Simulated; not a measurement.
# ScBIr3: a trial structure relaxed, part 3 of 3

Where does ScBIr3 go from the start given, hexagonal perovskite (2H) type (P6_3/mmc, No. 194)?

DFT PBE, scalar-relativistic, plane waves, PAW. Earlier steps stand in the parts before.

## (4) Relaxing cell and atoms

input.yaml reads:

```yaml
crystal:
  lattice:
    - [5.7297138528, 0.0, 0.0]
    - [-2.8648569264, 4.9620777529, 0.0]
    - [0.0, 0.0, 4.9583376428]
  atoms:
    - { symbol: Sc, position: [0.3333333333, 0.6666666667, 0.75] }
    - { symbol: Sc, position: [0.6666666667, 0.3333333333, 0.25] }
    - { symbol: B, position: [0.0, 0.0, 0.5] }
    - { symbol: B, position: [0.0, 0.0, 0.0] }
    - { symbol: Ir, position: [0.1723799713, 0.3447599425, 0.25] }
    - { symbol: Ir, position: [0.8276200287, 0.1723799713, 0.75] }
    - { symbol: Ir, position: [0.8276200287, 0.6552400575, 0.75] }
    - { symbol: Ir, position: [0.1723799713, 0.8276200287, 0.25] }
    - { symbol: Ir, position: [0.6552400575, 0.8276200287, 0.25] }
    - { symbol: Ir, position: [0.3447599425, 0.1723799713, 0.75] }
basis:
  ecutwfc: 420
kpoints:
  mp_grid: { grid: [12, 12, 8] }
hamiltonian:
  xc: pbe
scf:
  occupations: { method: gaussian, width: 0.1 }
output:
  forces: true
  stress: true
  eigenvalues: true
relax:
  adjacent_minimum: "off"
  f_tol: 0.01
  max_steps: 80
  cell: { stress_tol: 0.05 }
```

Started as:

```bash
> dft run input.yaml --threads 1 --pin off --max-ram 2560MiB --backend cpu --events-out ev --progress --plain --runs-dir out
```

The program printed:

```text
Warning: RAYON_NUM_THREADS=1 ignored (pool sized by the plan → 1); use --threads N
[... 10 set-up lines as earlier in the session ...]
Crystal: 10 atoms, lattice volume = 140.972 Å³
Basis set: ecut = 420 eV, 2813 PW (Γ), exchange–correlation on 80×80×72 points (8 copies of the dense FFT grid, shifted against one another)
Bands: 78, of which v1, the nominal top of the filled ones, is band 65 counted from 1 (64 counted from 0)
[... 1 set-up line as earlier in the session ...]
Space group: P63/mmc (ITA 194), of the structure as read, at distance tolerance 5.2e-5 Å
k-points: 95 of 1152
[... 10 set-up lines as earlier in the session ...]
SCF iter   1: F=—  HF=-76200.823435 eV  |F-HF|=—  |Δ(HF+E_count)|=         —  Δρ=6.06e-3  dr2=2.23e-2  ethr=1.77e-3  ⟨swp⟩=4.6  Hψ=23827  notcnv=0
preconditioner: auto → Kerker (q_TF=auto, 2.692 Å⁻¹)  [metal: Δε(μ)=0.007 eV  Ē_g=5.924 eV  σ=0.100 eV  W_gap=0.04  n_scr=46 (ndim 8)  ℏωp=25.4 eV  f_vac=0.000  D(μ)=5.47/eV (n_scr^D=46)]
SCF iter   2: F=—  HF=-76200.828367 eV  |F-HF|=—  |Δ(HF+E_count)|=   4.93e-3  Δρ=3.49e-3  dr2=7.76e-3  ethr=1.72e-5  ⟨swp⟩=1.5  Hψ=9088  notcnv=0  defer=1
SCF iter   3: F=—  HF=-76200.830583 eV  |F-HF|=—  |Δ(HF+E_count)|=   2.22e-3  Δρ=4.50e-4  dr2=3.03e-4  ethr=5.97e-6  ⟨swp⟩=2.0  Hψ=9901  notcnv=0  defer=1
SCF iter   4: F=—  HF=-76200.830560 eV  |F-HF|=—  |Δ(HF+E_count)|=   2.31e-5  Δρ=1.13e-4  dr2=1.58e-5  ethr=2.33e-7  ⟨swp⟩=2.1  Hψ=9307  notcnv=0  defer=1
SCF iter   5: F=—  HF=-76200.830530 eV  |F-HF|=—  |Δ(HF+E_count)|=   3.04e-5  Δρ=2.00e-5  dr2=4.67e-7  ethr=1.21e-8  ⟨swp⟩=2.0  Hψ=9791  notcnv=0  defer=1
SCF iter   6: F=-76200.830530 eV  HF=-76200.830530 eV  |F-HF|=1.32e-9  |Δ(HF+E_count)|=   6.73e-8  Δρ=3.47e-6  dr2=1.09e-8  ethr=7.69e-11  ⟨swp⟩=7.8  Hψ=27011  notcnv=0
SCF 1 converged in 6 iterations: F = -76200.830530 eV  dr2 = 1.09e-8
relax step   1: F+E_penalty+E_count = -76200.83052998 eV  Δ(F+E_penalty+E_count) = +0.000e0 eV  max|allowed force component| = 3.001e-2 eV/Å  Δτ_max = 0.0000 Å  P = +0.087 GPa  Ω = 140.972 Å³  (6 SCF iters, dr2 threshold 1.00e-7 eV, accepted)
Crystal: 10 atoms, lattice volume = 141.308 Å³
[... 2 set-up lines as earlier in the session ...]
iter 1 solved again at ethr=1.02e-6 eV; its pass at ethr=3.10e-3 eV (dr2=1.33e-3 eV) is discarded
SCF iter   1: F=—  HF=-76200.830914 eV  |F-HF|=—  |Δ(HF+E_count)|=         —  Δρ=7.26e-4  dr2=1.39e-3  ethr=1.02e-6  ⟨swp⟩=2.1  Hψ=28266  notcnv=0
preconditioner: auto → Kerker (q_TF=auto, 2.691 Å⁻¹)  [metal: Δε(μ)=0.006 eV  Ē_g=5.919 eV  σ=0.100 eV  W_gap=0.03  n_scr=46 (ndim 8)  ℏωp=25.4 eV  f_vac=0.000  D(μ)=5.56/eV (n_scr^D=46)]
SCF iter   2: F=—  HF=-76200.830755 eV  |F-HF|=—  |Δ(HF+E_count)|=   1.58e-4  Δρ=3.84e-4  dr2=4.48e-4  ethr=1.02e-6  ⟨swp⟩=1.0  Hψ=7412  notcnv=0
SCF iter   3: F=—  HF=-76200.830665 eV  |F-HF|=—  |Δ(HF+E_count)|=   9.01e-5  Δρ=6.53e-5  dr2=1.64e-5  ethr=3.45e-7  ⟨swp⟩=2.1  Hψ=9535  notcnv=0
SCF iter   4: F=—  HF=-76200.830634 eV  |F-HF|=—  |Δ(HF+E_count)|=   3.09e-5  Δρ=1.94e-5  dr2=4.03e-7  ethr=1.26e-8  ⟨swp⟩=2.0  Hψ=9634  notcnv=0
iter 5 did not close the SCF: its close was put off for the readings that it lacked (scf_convergence_deferred on its scf_iter line)
SCF iter   5: F=-76200.830634 eV  HF=-76200.830634 eV  |F-HF|=6.85e-9  |Δ(HF+E_count)|=   3.36e-8  Δρ=3.77e-6  dr2=1.82e-8  ethr=3.10e-10  ⟨swp⟩=2.0  Hψ=10163  notcnv=0
SCF iter   6: F=-76200.830634 eV  HF=-76200.830634 eV  |F-HF|=4.66e-10  |Δ(HF+E_count)|=   1.91e-9  Δρ=8.42e-7  dr2=1.11e-9  ethr=1.40e-11  ⟨swp⟩=1.0  Hψ=19657  notcnv=0
SCF 2 converged in 6 iterations: F = -76200.830634 eV  dr2 = 1.11e-9
relax step   2: F+E_penalty+E_count = -76200.83063435 eV  Δ(F+E_penalty+E_count) = -1.044e-4 eV  max|allowed force component| = 1.057e-2 eV/Å  Δτ_max = 0.0025 Å  P = -0.304 GPa  Ω = 141.308 Å³  energy of the carried Pulay correction = -1.975e-4 eV  (6 SCF iters, dr2 threshold 2.50e-7 eV, accepted)
Crystal: 10 atoms, lattice volume = 141.097 Å³
iter 1 solved again at ethr=1.04e-7 eV; its pass at ethr=3.10e-3 eV (dr2=1.36e-4 eV) is discarded
SCF iter   1: F=—  HF=-76200.831017 eV  |F-HF|=—  |Δ(HF+E_count)|=         —  Δρ=2.35e-4  dr2=1.38e-4  ethr=1.04e-7  ⟨swp⟩=2.2  Hψ=28194  notcnv=0
preconditioner: auto → Kerker (q_TF=auto, 2.691 Å⁻¹)  [metal: Δε(μ)=0.006 eV  Ē_g=5.921 eV  σ=0.100 eV  W_gap=0.03  n_scr=46 (ndim 8)  ℏωp=25.4 eV  f_vac=0.000  D(μ)=5.57/eV (n_scr^D=46)]
SCF iter   2: F=—  HF=-76200.830972 eV  |F-HF|=—  |Δ(HF+E_count)|=   4.44e-5  Δρ=1.15e-4  dr2=3.70e-5  ethr=1.04e-7  ⟨swp⟩=1.0  Hψ=7414  notcnv=0
SCF iter   3: F=—  HF=-76200.830966 eV  |F-HF|=—  |Δ(HF+E_count)|=   6.54e-6  Δρ=2.06e-5  dr2=1.34e-6  ethr=2.85e-8  ⟨swp⟩=2.0  Hψ=8707  notcnv=0
iter 4 did not close the SCF: its close was put off for the readings that it lacked (scf_convergence_deferred on its scf_iter line)
SCF iter   4: F=-76200.830965 eV  HF=-76200.830965 eV  |F-HF|=3.11e-9  |Δ(HF+E_count)|=   3.09e-7  Δρ=3.96e-6  dr2=1.61e-8  ethr=1.03e-9  ⟨swp⟩=2.0  Hψ=9457  notcnv=0
iter 5 did not close the SCF: its close was put off for the readings that it lacked (scf_convergence_deferred on its scf_iter line)
SCF iter   5: F=-76200.830965 eV  HF=-76200.830965 eV  |F-HF|=1.46e-10  |Δ(HF+E_count)|=  4.95e-10  Δρ=7.33e-7  dr2=6.95e-10  ethr=1.24e-11  ⟨swp⟩=2.0  Hψ=10027  notcnv=0
SCF iter   6: F=-76200.830965 eV  HF=-76200.830965 eV  |F-HF|=4.37e-11  |Δ(HF+E_count)|=  4.37e-11  Δρ=1.57e-7  dr2=3.08e-11  ethr=1.00e-12  ⟨swp⟩=1.0  Hψ=15203  notcnv=0
SCF 3 converged in 6 iterations: F = -76200.830965 eV  dr2 = 3.08e-11
relax step   3: F+E_penalty+E_count = -76200.83096541 eV  Δ(F+E_penalty+E_count) = -3.311e-4 eV  max|allowed force component| = 7.057e-3 eV/Å  Δτ_max = 0.0004 Å  P = +0.033 GPa  Ω = 141.097 Å³  energy of the carried Pulay correction = -7.349e-5 eV  (6 SCF iters, dr2 threshold 2.91e-7 eV, accepted)
[... 1 set-up line as earlier in the session ...]
iter 1 solved again at ethr=2.42e-7 eV; its pass at ethr=3.10e-3 eV (dr2=3.14e-4 eV) is discarded
SCF iter   1: F=—  HF=-76200.831063 eV  |F-HF|=—  |Δ(HF+E_count)|=         —  Δρ=2.30e-5  dr2=2.34e-8  ethr=2.42e-7  ⟨swp⟩=3.0  Hψ=39519  notcnv=0
eigensolver tolerance schedule: the retry pair's looser diagonalisation over-reported the residual by 13442.23 of it (diagonalisation noise at an unbounded share of the residual, at the tolerance the schedule requests for it); recorded, not acted on — ethr = c·dr2/N_el stays at c = 1.0e-1
preconditioner: auto → Kerker (q_TF=auto, 2.691 Å⁻¹)  [metal: Δε(μ)=0.006 eV  Ē_g=5.923 eV  σ=0.100 eV  W_gap=0.03  n_scr=46 (ndim 8)  ℏωp=25.4 eV  f_vac=0.000  D(μ)=5.56/eV (n_scr^D=46)]
SCF iter   2: F=—  HF=-76200.831035 eV  |F-HF|=—  |Δ(HF+E_count)|=   2.86e-5  Δρ=1.17e-5  dr2=5.76e-9  ethr=1.80e-11  ⟨swp⟩=3.0  Hψ=14412  notcnv=0
SCF iter   3: F=—  HF=-76200.831035 eV  |F-HF|=—  |Δ(HF+E_count)|=   5.00e-7  Δρ=1.32e-6  dr2=1.74e-10  ethr=4.43e-12  ⟨swp⟩=2.3  Hψ=9429  notcnv=0
iter 4 did not close the SCF: its close was put off for the readings that it lacked (scf_convergence_deferred on its scf_iter line)
SCF iter   4: F=-76200.831035 eV  HF=-76200.831035 eV  |F-HF|=1.46e-11  |Δ(HF+E_count)|=   6.01e-9  Δρ=1.47e-7  dr2=2.48e-11  ethr=1.00e-12  ⟨swp⟩=1.0  Hψ=7410  notcnv=0
iter 5 did not close the SCF: its close was put off for the readings that it lacked (scf_convergence_deferred on its scf_iter line)
SCF iter   5: F=-76200.831035 eV  HF=-76200.831035 eV  |F-HF|=1.46e-11  |Δ(HF+E_count)|=    0.00e0  Δρ=2.17e-8  dr2=7.92e-13  ethr=1.00e-12  ⟨swp⟩=1.0  Hψ=7410  notcnv=0
iter 6 did not close the SCF: its close was put off for the readings that it lacked (scf_convergence_deferred on its scf_iter line)
SCF iter   6: F=-76200.831035 eV  HF=-76200.831035 eV  |F-HF|=2.91e-11  |Δ(HF+E_count)|=  1.46e-11  Δρ=6.15e-9  dr2=8.07e-14  ethr=1.00e-12  ⟨swp⟩=1.0  Hψ=7410  notcnv=0
iter 7 did not close the SCF: its close was put off for the readings that it lacked (scf_convergence_deferred on its scf_iter line)
SCF iter   7: F=-76200.831035 eV  HF=-76200.831035 eV  |F-HF|=1.46e-11  |Δ(HF+E_count)|=  2.91e-11  Δρ=1.35e-9  dr2=2.83e-15  ethr=1.00e-12  ⟨swp⟩=1.0  Hψ=7410  notcnv=0
SCF iter   8: F=-76200.831035 eV  HF=-76200.831035 eV  |F-HF|=1.46e-11  |Δ(HF+E_count)|=  2.91e-11  Δρ=2.10e-10  dr2=8.36e-17  ethr=1.00e-12  ⟨swp⟩=1.0  Hψ=15200  notcnv=0
SCF 4 converged in 8 iterations: F = -76200.831035 eV  dr2 = 8.36e-17
relax step   4: F+E_penalty+E_count = -76200.83103526 eV  Δ(F+E_penalty+E_count) = -6.985e-5 eV  max|allowed force component| = 7.035e-3 eV/Å  Δτ_max = 0.0000 Å  P = +0.032 GPa  Ω = 141.097 Å³  stress off target by 4.36e-2 GPa  SCF on the basis re-selected at this cell (its energy is not comparable with the rows above)  (8 SCF iters)
basis re-selected at this cell: Δ(F+E_penalty+E_count) = -6.985e-5 eV, ΔP = -0.000 GPa vs the last step (what re-selecting the basis moved, of the pressure what is left beyond the Pulay correction that the steps carried, after the strain that the cell walked since its last selection, with what the two solves' SCF thresholds leave and, on support functions, any second-order correction that the steps lacked; it is no measure of the basis error at this ecutwfc). This SCF's stress stands 4.36e-2 GPa from its target on what of the cell is left free (relax.cell.stress_tol is 5.00e-2 GPa) and its largest allowed force component is 7.03e-3 eV/Å (relax.f_tol is 1.00e-2 eV/Å): within both
SCF converged after 8 iterations
Free energy (F): -76200.831035 eV
Harris-Foulkes:  -76200.831035 eV  (|F-HF|=1.46e-11)
Internal energy: -76200.803230 eV  (E = F + TS)
E sigma→0 (E₀):  -76200.817132 eV
Entropy (-TS):   -0.027806 eV (-2.781 meV/atom)
Fermi energy:    19.503478 eV
--- Per-component energies (eV) ---
  E_band       = -1119.457129
  E_kinetic    = 4366.024556
  E_local      = -9494.960266  (includes V_loc(G=0)·N_el)
  E_nonlocal   = 624.007397
  E_hartree    = 3577.466183
  E_xc         = -1884.437044
  E_vxc        = -2139.927635  (∫ρ·V_xc dr)
  E_paw        = -57409.104325  (= ΣΔE_a)
  E_vpaw       = -1629.533923  (= ΣTr[D̂ρ^β])
  E_aug_tail   = 0.000378  (compensation charges beyond the density's cutoff)
  E_ewald      = -15979.800107
  E_smearing   = -0.027806  (= −TS)
  E_closure    = -0.000000  (closes the sum)
  Σ components = -76200.831035   (vs F -76200.831035, Δ=0.00e0)
--- Forces (eV/Å), atoms counted from 1 ---
  atom   1  Sc     0.00000000    -0.00000000     0.00000000
  atom   2  Sc    -0.00000000     0.00000000    -0.00000000
  atom   3  B      0.00000000    -0.00000000    -0.00000000
  atom   4  B     -0.00000000    -0.00000000     0.00000000
  atom   5  Ir     0.00000000     0.00703479    -0.00000000
  atom   6  Ir    -0.00609231     0.00351740     0.00000000
  atom   7  Ir     0.00000000    -0.00703479    -0.00000000
  atom   8  Ir     0.00609231    -0.00351740    -0.00000000
  atom   9  Ir    -0.00609231    -0.00351740     0.00000000
  atom  10  Ir     0.00609231     0.00351740    -0.00000000
  max |Σ_I F_I| component: 3.47e-18 eV/Å
--- Stress (GPa, compression-positive) ---
        0.026850      -0.000000       0.000000
       -0.000000       0.026850      -0.000000
        0.000000      -0.000000       0.043607
  P = ⅓ Tr σ = 0.0324 GPa (0.324 kbar)
--- Band table (eV; the first three rows and the last of 95) ---
  k-point 0: bands = ["-72.6295", "-72.6195", "-72.6092", "-72.6092", "-72.6042", "-72.6042", "-29.9239", "-29.8872", "-29.7533", "-29.7430", "-29.6374", "-29.6374", "-29.6257", "-29.6093", "-29.6093", "-29.5383", "-29.5383", "-29.4454", "-29.4454", "-29.4366", "-29.4200", "-29.4200", "-29.3832", "-29.3832", "-29.3492", "-29.2924", "-8.4360", "-8.4202", "-8.4056", "-8.4056", "-8.3924", "-8.3924", "7.7883", "10.8048", "10.8828", "12.5050", "12.5050", "13.1796", "14.1451", "14.1451", "14.1457", "14.1457", "14.5920", "15.0105", "15.0105", "15.5045", "15.6828", "16.7878", "16.7878", "16.8906", "17.1294", "17.1294", "17.1902", "17.1902", "17.3391", "17.6368", "17.6368", "17.7670", "17.7684", "18.1323", "18.1323", "18.2723", "18.2723", "19.9097", "20.1739", "20.4262", "20.6564", "20.8214", "20.8214", "21.4256", "21.4256", "21.4967", "21.4967", "22.6737", "22.6737", "23.5380", "23.5380", "23.6161"]
  k-point 1: bands = ["-72.6291", "-72.6199", "-72.6090", "-72.6090", "-72.6044", "-72.6044", "-29.9206", "-29.8884", "-29.7580", "-29.7491", "-29.6377", "-29.6377", "-29.6139", "-29.6139", "-29.6130", "-29.5330", "-29.5330", "-29.4510", "-29.4510", "-29.4404", "-29.4169", "-29.4169", "-29.3812", "-29.3812", "-29.3470", "-29.2946", "-8.4360", "-8.4214", "-8.4049", "-8.4049", "-8.3926", "-8.3926", "7.8642", "10.2766", "11.4292", "12.5055", "12.5055", "13.2394", "13.8793", "13.8793", "14.3773", "14.3773", "14.6252", "14.9232", "15.0817", "15.0817", "16.2052", "16.8032", "16.8032", "16.9744", "16.9797", "16.9797", "17.1279", "17.1279", "17.3593", "17.4971", "17.6199", "17.6199", "17.7837", "18.1775", "18.1775", "18.6495", "18.6495", "19.7124", "20.2190", "20.4202", "20.7432", "20.7432", "20.7579", "21.1265", "21.1265", "21.6765", "21.6765", "22.5099", "22.5099", "23.4051", "23.4196", "23.4196"]
  k-point 2: bands = ["-72.6280", "-72.6209", "-72.6084", "-72.6084", "-72.6049", "-72.6049", "-29.9121", "-29.8905", "-29.7697", "-29.7628", "-29.6382", "-29.6382", "-29.6231", "-29.6231", "-29.5818", "-29.5213", "-29.5213", "-29.4640", "-29.4640", "-29.4527", "-29.4083", "-29.4083", "-29.3786", "-29.3786", "-29.3409", "-29.3008", "-8.4356", "-8.4247", "-8.4029", "-8.4029", "-8.3935", "-8.3935", "8.0805", "9.7477", "12.0041", "12.5373", "12.5373", "13.4120", "13.5514", "13.5514", "14.2965", "14.6166", "14.6166", "14.6587", "15.2079", "15.2079", "16.5575", "16.6969", "16.6969", "16.7161", "16.7161", "16.9706", "17.2207", "17.3528", "17.3528", "17.5123", "17.6651", "17.6651", "17.8332", "18.2449", "18.2449", "19.2639", "19.2842", "19.2842", "20.2680", "20.4028", "20.5444", "20.5444", "20.5604", "20.5604", "20.9147", "21.8293", "21.8293", "22.2729", "22.2729", "22.5848", "23.1003", "23.1003"]
  k-point 94: bands = ["-72.6192", "-72.6192", "-72.6120", "-72.6120", "-72.6067", "-72.6067", "-29.8213", "-29.8213", "-29.7787", "-29.7787", "-29.7158", "-29.7158", "-29.5868", "-29.5868", "-29.5076", "-29.5076", "-29.5000", "-29.5000", "-29.4987", "-29.4987", "-29.3973", "-29.3973", "-29.3917", "-29.3917", "-29.3437", "-29.3437", "-8.4371", "-8.4371", "-8.4086", "-8.4086", "-8.4047", "-8.4047", "9.3095", "9.3095", "12.8226", "12.8226", "13.4014", "13.4014", "14.0771", "14.0771", "15.0116", "15.0116", "15.1110", "15.1110", "15.5598", "15.5598", "15.6427", "15.6427", "15.7044", "15.7044", "16.2841", "16.2841", "16.8814", "16.8814", "16.8951", "16.8951", "17.4440", "17.4440", "18.0052", "18.0052", "18.0080", "18.0080", "18.0368", "18.0368", "19.2581", "19.2581", "19.6668", "19.6668", "21.8201", "21.8201", "21.8858", "21.8858", "21.9241", "21.9241", "22.3801", "22.3801", "22.6000", "22.6000"]
--- Relaxed structure (3 steps of the walk, 3 accepted, 1 SCFs on fresh bases) ---
  F+E_penalty+E_count = -76200.83103526 eV   max|allowed force component| = 7.035e-3 eV/Å   (the final SCF, on the basis selected at the relaxed cell)
  cell:  # Å, volume = 141.0969 Å³
    - [5.725674199032839, 1.4135286914410909e-33, -1.6901764482684976e-19]
    - [-2.8628370995164194, 4.958579310155557, 8.450882241342573e-20]
    - [-1.4626324667788537e-19, 7.339374391152556e-34, 4.969737981891726]
  atoms:
    - { symbol: Sc, position: [0.33333333333333326, 0.6666666666666666, 0.7499999999999999] }
    - { symbol: Sc, position: [0.6666666666666666, 0.33333333333333326, 0.24999999999999997] }
    - { symbol: B, position: [1.4923664885963042e-21, 1.0924880931656568e-21, 0.49999999999999994] }
    - { symbol: B, position: [1.4923664885963039e-21, 1.0924880931656555e-21, -2.781671609168489e-36] }
    - { symbol: Ir, position: [0.17217356953308338, 0.3443471390661668, 0.24999999999999997] }
    - { symbol: Ir, position: [0.8278264304669165, 0.17217356953308338, 0.7499999999999999] }
    - { symbol: Ir, position: [0.8278264304669165, 0.6556528609338329, 0.7499999999999999] }
    - { symbol: Ir, position: [0.1721735695330834, 0.8278264304669165, 0.24999999999999997] }
    - { symbol: Ir, position: [0.6556528609338329, 0.8278264304669165, 0.24999999999999997] }
    - { symbol: Ir, position: [0.3443471390661669, 0.17217356953308338, 0.7499999999999999] }
```

It took 4.6 min on 1 thread of Arm Neoverse V1, shared host; peak memory 0.95 GiB.

Step by step:

```
step  E - E(step 1) (eV/cell)  largest force component (eV/Å)  pressure (GPa)  volume (Å³)
   1                   0.0000                          0.0300            0.09       140.97
   2                  -0.0001                          0.0106           -0.30       141.31
   3                  -0.0004                          0.0071            0.03       141.10
   4                  -0.0005                          0.0070            0.03       141.10
```

Step 1 is the start. Step 4 repeats the geometry before it on a plane-wave basis chosen anew for that cell, so its energy need not be comparable with the rows above.

|  | before | after | change |
| --- | --- | --- | --- |
| a (Å) | 5.730 | 5.726 | -0.1 % |
| b (Å) | 5.730 | 5.726 | -0.1 % |
| c (Å) | 4.958 | 4.970 | +0.2 % |
| volume (Å³/atom) | 14.10 | 14.11 | +0.1 % |
| shortest distance (Å) | 2.113 | 2.112 | 0.0 % |
| space group (0.01 Å) | P6_3/mmc | P6_3/mmc | same |

The run keeps the 24 symmetry operations of the start, so it could not have lowered the symmetry.

## (5) Changing settings: ecutwfc 36.7 Ry, hubbard.sites [{species: Sc, l: d, u_eff: 8.0}], hubbard.double_counting fll

input.yaml reads:

```yaml
crystal:
  lattice:
    - [5.725674199, 0.0, 0.0]
    - [-2.8628370995, 4.9585793102, 0.0]
    - [0.0, 0.0, 4.9697379819]
  atoms:
    - { symbol: Sc, position: [0.3333333333, 0.6666666667, 0.75] }
    - { symbol: Sc, position: [0.6666666667, 0.3333333333, 0.25] }
    - { symbol: B, position: [0.0, 0.0, 0.5] }
    - { symbol: B, position: [0.0, 0.0, 0.0] }
    - { symbol: Ir, position: [0.1721735695, 0.3443471391, 0.25] }
    - { symbol: Ir, position: [0.8278264305, 0.1721735695, 0.75] }
    - { symbol: Ir, position: [0.8278264305, 0.6556528609, 0.75] }
    - { symbol: Ir, position: [0.1721735695, 0.8278264305, 0.25] }
    - { symbol: Ir, position: [0.6556528609, 0.8278264305, 0.25] }
    - { symbol: Ir, position: [0.3443471391, 0.1721735695, 0.75] }
basis:
  ecutwfc: "36.7 Ry"
kpoints:
  mp_grid: { grid: [12, 12, 8] }
hamiltonian:
  xc: pbe
  hubbard: { sites: [{ species: Sc, l: d, u_eff: 8.0 }], double_counting: fll }
scf:
  occupations: { method: gaussian, width: 0.1 }
output:
  forces: true
  eigenvalues: true
  stress: true
```

Started as:

```bash
> dft run input.yaml --threads 1 --pin off --max-ram 2560MiB --backend cpu --events-out ev --progress --plain --runs-dir out
```

The program printed (excerpt; [...] marks lines left out):

```text
Warning: RAYON_NUM_THREADS=1 ignored (pool sized by the plan → 1); use --threads N
Sc: projections on atomic orbitals take those of the free atom [Ne] 3s2 3p6 3d1 4s2, of charge +0.00 (hamiltonian.pseudopotentials.projection_atoms); the dataset's partial waves leave at most 3.7e-7 of an orbital's norm unspanned inside its sphere
[...]
  atom   5  Ir     0.00000000    -0.13814079    -0.00000000
  atom   6  Ir     0.11963343    -0.06907040     0.00000000
  atom   7  Ir    -0.00000000     0.13814079     0.00000000
  atom   8  Ir    -0.11963343     0.06907040     0.00000000
[...]
--- Stress (GPa, compression-positive) ---
        8.026998       0.000000       0.000000
        0.000000       8.026998       0.000000
        0.000000       0.000000       9.443292
  P = ⅓ Tr σ = 8.4991 GPa (84.991 kbar)
--- Band table (eV; the first three rows and the last of 95) ---
[...]
Occupation matrices written to <dir>
```

It took 1.7 min on 1 thread of Arm Neoverse V1, shared host; peak memory 1.9 GiB.

| run | ending | energy change | pressure (GPa) | gap (eV) | force (eV/Å) | cycles | time |
| --- | --- | --- | --- | --- | --- | --- | --- |
| step 4 | converged | 0 | 0.0 | 0.00 | 0.01 | - | 4.6 min |
| variant | converged | +1.07 eV/atom (Hubbard term changed: no physical gain or loss) | 8.5 | 0.00 | 0.14 | 8 | 1.7 min |

Changing the cutoff, Hubbard U and double counting of the Hubbard term moves the energy by +1.07 eV/atom, and the pressure goes from 0.0 to 8.5 GPa and the largest force goes from 0.01 to 0.14 eV/Å. The U term adds an energy of its own, so the shift says nothing about which run is better.

## (6) Results

This closing draws on all 3 parts. Changes of volume or cell count from the first structure of part 1.

Formation energies count from the elements, computed with the same settings in runs not shown here.

| quantity | value |
| --- | --- |
| cell | a = 5.726 Å, b = 5.726 Å, c = 4.970 Å, α = 90.00°, β = 90.00°, γ = 120.00° |
| space group | P6_3/mmc (No. 194) |
| volume | 14.11 Å³/atom |
| gap on the mesh | none (metal) |
| formation energy from the elements | -0.549 eV/atom |

The space group stayed P6_3/mmc, and from the first guess the volume went from 12.91 to 14.11 Å³/atom. With -0.55 eV/atom it lies under the elements, which doesn't yet make it stable against other compounds of them. Spin-orbit coupling is left out for Ir. Where forces pass 15 eV/Å atoms stand far too close, the PAW spheres overlap strongly and those numbers are rough.
